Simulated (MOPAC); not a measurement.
# [InH4O4]− (SMILES [OH][In-]([OH])([OH])[OH]): a first try and a second

Aim: the energy of [InH4O4]− at PM6 (COSMO acetone).

The calculation is run with MOPAC 23.2.5.

## Step 1: The molecule

[InH4O4]− has 9 atoms, charge -1, and is taken as a singlet. As SMILES, `[OH][In-]([OH])([OH])[OH]`. The shape comes from GFN2-xTB, which is rough for such elements, and wasn't checked as a minimum. This is one conformer, not always the lowest.

Bond lengths: In1–O2 2.010 Å, In1–O4 2.008 Å, In1–O6 2.008 Å, In1–O8 2.009 Å, O2–H3 0.954 Å, O4–H5 0.954 Å, O6–H7 0.954 Å, O8–H9 0.954 Å. Angles: O2–In1–O4 106.1°, O2–In1–O6 106.4°, O2–In1–O8 115.8°, O4–In1–O6 116.3°, O4–In1–O8 106.5°, O6–In1–O8 106.1°, In1–O2–H3 102.1°, In1–O4–H5 101.9°, In1–O6–H7 101.9°, In1–O8–H9 102.0°.

## Step 2: First attempt

input.mop

```
PM6 ITRY=94 DOUBLET EPS=20.5 1SCF MOZYME SHIFT=100 CHARGE=-1 AUX(PRECISION=6) THREADS=1


In    0.000000  0    0.000000  0    0.000000  0   0   0   0
O     2.009521  1    0.000000  0    0.000000  0   1   0   0
H     0.954294  1  102.054270  1    0.000000  0   2   1   0
O     2.007973  1  106.084800  1  150.486730  1   1   2   3
H     0.954223  1  101.941370  1  -24.527620  1   4   1   2
O     2.008443  1  116.331810  1   93.602290  1   1   4   5
H     0.954336  1  101.876650  1   93.532050  1   6   1   4
O     2.008888  1  106.468330  1 -148.464260  1   1   4   5
H     0.954258  1  102.037140  1   25.666200  1   8   1   4
```

Started as:

```
$ mopac input.mop
```

input.out:

```text
MOPAC v23.2.5
PM6 CALCULATION RESULTS

 *  PM6        - The PM6 Hamiltonian to be used
 *  DOUBLET    - SPIN STATE DEFINED AS A DOUBLET
 *  MOZYME     - USE LOCALIZED M.O.s IN SOLVING THE SCF EQUATIONS
 *
 *
 *
 *                 CHARGE ON SYSTEM = -1
 *
 *
 *
 *  EPS=20.5   - USE COSMO IMPLICIT SOLVATION MODEL
 *  1SCF       - DO 1 SCF AND THEN STOP
 *  THREADS=1  - MULTI-THREADING NOT USED
 *  SHIFT      - A DAMPING FACTOR OF  100.00 DEFINED
 *  ITRY=      - DO A MAXIMUM OF    94 ITERATIONS FOR SCF
 *  AUX        - OUTPUT AUXILIARY INFORMATION
PM6 ITRY=94 DOUBLET EPS=20.5 1SCF MOZYME SHIFT=100 CHARGE=-1 AUX(PRECISION=6) THREADS=1

  ATOM    CHEMICAL      BOND LENGTH      BOND ANGLE     TWIST ANGLE
 NUMBER    SYMBOL       (ANGSTROMS)      (DEGREES)       (DEGREES)
   (I)                     NA:I           NB:NA:I       NC:NB:NA:I       NA    NB    NC
     1      In          0.00000000       0.0000000       0.0000000        0     0     0
     2       O          2.00952100  *    0.0000000       0.0000000        1     0     0
     3       H          0.95429400  *  102.0542700  *    0.0000000        2     1     0
     4       O          2.00797300  *  106.0848000  *  150.4867300  *     1     2     3
     5       H          0.95422300  *  101.9413700  *  -24.5276200  *     4     1     2
     6       O          2.00844300  *  116.3318100  *   93.6022900  *     1     4     5
     7       H          0.95433600  *  101.8766500  *   93.5320500  *     6     1     4
     8       O          2.00888800  *  106.4683300  * -148.4642600  *     1     4     5
     9       H          0.95425800  *  102.0371400  *   25.6662000  *     8     1     4

          CARTESIAN COORDINATES

    NO.       ATOM           X           Y           Z

     1        In          0.0000      0.0000      0.0000
     2         O          2.0095      0.0000      0.0000
     3         H          2.2088      0.9333      0.0000
     4         O         -0.5563     -1.6790     -0.9505
     5         H          0.2050     -1.8580     -1.4971
     6         O         -0.5686      1.7316     -0.8439
     7         H         -1.3882      1.9117     -0.3895
     8         O         -0.8756     -0.0519      1.8073
     9         H         -0.9915     -0.9889      1.9454

           Empirical Formula: H4 O4 In  =     9 atoms

      MOLECULAR POINT GROUP   :   C2

          DOUBLET SPECIFIED WITH EVEN NUMBER OF ELECTRONS, CORRECT FAULT

 *                                                                            *
 *     Error and normal termination messages reported in this calculation     *
 *                                                                            *
 * DOUBLET SPECIFIED WITH EVEN NUMBER OF ELECTRONS, CORRECT FAULT             *
 * JOB ENDED NORMALLY                                                         *
 *                                                                            *

 TOTAL JOB TIME:             0.00 SECONDS

 == MOPAC DONE ==
```

Wall time 0.02 s (1 thread of Arm Neoverse V2, shared host).

## Step 3: What went wrong

The input was rejected.

The fault: the spin state typed doesn't suit the molecule. Among its listed settings the sound run differs in this, and the input shows the rest: multiplicity 1 in place of 2.

## Step 4: The mended input

run.mop

```
PM6 ITRY=50 MOZYME SHIFT=100 SINGLET CHARGE=-1 EPS=20.5 1SCF THREADS=1 AUX(PRECISION=6)
H4InO4 charge -1
[OH][In-]([OH])([OH])[OH]
In     0.004080     0.006580    -0.005150
O      0.040760     0.094770     2.002100
H     -0.742670     0.604940     2.193520
O      1.920370    -0.119420    -0.591590
H      2.378760     0.278260     0.144800
O     -1.013410     1.622770    -0.626830
H     -1.424380     1.300820    -1.425710
O     -0.938740    -1.581900    -0.794740
H     -0.224770    -2.206820    -0.896380
```

Started as:

```
$ mopac run.mop
```

run.out:

```text
MOPAC v23.2.5
PM6 CALCULATION RESULTS
[...]
           Empirical Formula: H4 O4 In  =     9 atoms
      MOLECULAR POINT GROUP   :   C2
[...]
     SCF FIELD WAS ACHIEVED
[...]
          FINAL HEAT OF FORMATION =       -307.86190 KCAL/MOL =   -1288.09421 KJ/MOL
          VAN DER WAALS AREA      =        122.38 SQUARE ANGSTROMS
          DIELECTRIC ENERGY       =         -2.91216 EV
          COSMO AREA              =        122.38 SQUARE ANGSTROMS
          COSMO VOLUME            =        105.68 CUBIC ANGSTROMS
          NO. OF FILLED LEVELS    =         16
[...]
                             CARTESIAN COORDINATES
   1   In        0.004080000     0.006580000    -0.005150000
   2    O        0.040760000     0.094770000     2.002100000
   3    H       -0.742670000     0.604940000     2.193520000
   4    O        1.920370000    -0.119420000    -0.591590000
   5    H        2.378760000     0.278260000     0.144800000
   6    O       -1.013410000     1.622770000    -0.626830000
   7    H       -1.424380000     1.300820000    -1.425710000
   8    O       -0.938740000    -1.581900000    -0.794740000
   9    H       -0.224770000    -2.206820000    -0.896380000
           Empirical Formula: H4 O4 In  =     9 atoms
              NET ATOMIC CHARGES AND DIPOLE CONTRIBUTIONS
  ATOM NO.   TYPE          CHARGE      No. of ELECS.   s-Pop       p-Pop
    1         In           0.936813        2.0632     0.71046     1.35272
    2          O          -0.818205        6.8182     1.80962     5.00858
    3          H           0.333371        0.6666     0.66663
    4          O          -0.816811        6.8168     1.80928     5.00753
    5          H           0.333434        0.6666     0.66657
    6          O          -0.817202        6.8172     1.80954     5.00766
    7          H           0.333548        0.6665     0.66645
    8          O          -0.818440        6.8184     1.80941     5.00903
    9          H           0.333495        0.6665     0.66651
 DIPOLE           X         Y         Z       TOTAL
 POINT-CHG.    -0.014    -0.036     0.019     0.043
 HYBRID        -0.007    -0.011     0.008     0.015
 SUM           -0.021    -0.047     0.027     0.058
[...]
 * JOB ENDED NORMALLY *
[...]
```

Wall time 0.04 s (1 thread of Arm Neoverse V2, shared host).

## Step 5: Results

Level: PM6 (COSMO acetone).

```
         quantity            value
heat of formation  -307.9 kcal/mol
```
